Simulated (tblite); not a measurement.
# CH10O2PSi3: the cost of one run

Computed with tblite 0.8.0 and PySCF 2.14.0, with density-fitted response routines of our own, on a single molecule in the gas phase. Atoms are numbered from 0 throughout.

**1. The starting structure**

17 atoms, charge 0, multiplicity 2; geometry from: force field or distance geometry start.

Bonds of the start (Å): Si0–O1 1.71, O1–Si2 1.71, Si2–C3 1.84, C3–O4 1.39, O4–Si5 1.71, Si5–P6 2.20, Si0–H7 1.47, Si0–H8 1.47, Si0–H9 1.46, Si2–H10 1.46, Si2–H11 1.48, C3–H12 1.08, C3–H13 1.12, Si5–H14 1.49, P6–H15 1.43, P6–H16 1.45.

**2. Relaxing the molecule with GFN2-xTB**

Job settings and geometry (Å):

```
{"job": {"kind": "relax", "xc": "GFN2-xTB", "basis": "xTB"}, "charge": 0, "multiplicity": 2}
Si    -2.724200     1.251000     0.595400
O     -2.350000    -0.408800     0.748300
Si    -1.261300    -0.813100    -0.501200
C      0.175400    -1.802700     0.087200
O      1.168200    -1.033100     0.671400
Si     1.820000     0.123300    -0.413900
P      3.940400     0.359100     0.125100
H     -3.401200     1.689200     1.825600
H     -1.457500     1.982600     0.443800
H     -3.558800     1.507500    -0.578700
H     -0.779600     0.382500    -1.196400
H     -2.004400    -1.609600    -1.505300
H      0.563300    -2.402400    -0.723200
H     -0.210800    -2.481400     0.890500
H      1.091400     1.413500    -0.293800
H      4.806200     0.464700    -1.010500
H      4.175900     1.389800     1.124700
```

On the command line:

```
$ OMP_NUM_THREADS=1 python probes_run.py task.json out
```

One launch serves the whole session: the jobs run in the order shown.

**Question.** How long does this first job take on 1 thread of Arm Neoverse V2, shared host?

About 1.3 s.
